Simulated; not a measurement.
# Monolayer TiS2 (1T type, a generated structure): relaxation and tunnelling images

Program: an electronic-structure code. Level of theory: DFT PBE+D3(BJ), scalar-relativistic, plane waves, PAW. These are calculated values, not measurements.

## (1) The structure to begin with

It takes space group P-3m1 (No. 164, trigonal). The conventional cell has a = 3.590 Å, b = 3.590 Å, c = 20.045 Å, α = 90.00°, β = 90.00°, γ = 120.00°. Ti (site symmetry -3m) is surrounded by 6 S at 2.57 Å. S (site symmetry 3m) has 3 Ti at 2.57 Å as nearest neighbours.

As a file:

```
CELL_PARAMETERS angstrom
3.59007 0.00000 0.00000
-1.79504 3.10909 0.00000
0.00000 0.00000 20.04496
ATOMIC_POSITIONS crystal
Ti 0.00000 0.00000 0.50000
S 0.33333 0.66667 0.57595
S 0.66667 0.33333 0.42405
```

Free-standing sheet.

## (2) Relaxing the sheet and its cell in the plane

input.yaml

```yaml
crystal:
  lattice:
    - [3.5900736, 0.0, 0.0]
    - [-1.7950368, 3.10909494, 0.0]
    - [0.0, 0.0, 20.0449608398]
  atoms:
    - { symbol: Ti, position: [0.0, 0.0, 0.5], spin: 1.0 }
    - { symbol: S, position: [0.33333333, 0.66666667, 0.5759532748] }
    - { symbol: S, position: [0.66666667, 0.33333333, 0.4240467252] }
basis:
  ecutwfc: 420
  fft_grid_basis: typed
kpoints:
  mp_grid: { grid: [12, 12, 1] }
hamiltonian:
  xc: pbe
  dispersion: d3bj
scf:
  occupations: { method: gaussian, width: 0.05 }
output:
  forces: true
  eigenvalues: true
  populations: true
  stress: true
efield:
  axis: 3
  dipole_correction: true
  ramp_width: 0.04
magnetization:
  spin_polarized: true
relax:
  adjacent_minimum: "off"
  f_tol: 0.02
  max_steps: 60
  cell: { fix: [c, alpha, beta], stress_tol: 0.05 }
```

On the command line:

```sh
> dft run input.yaml --threads 1 --pin off --max-ram 2211MiB --backend cpu --events-out ev --progress --plain --runs-dir out
```

**Question.** How long does this run take on 1 thread of Intel Xeon 6975P-C (Granite Rapids), shared host, and how much memory does it need?

About 61 s, with a peak of 0.52 GiB.
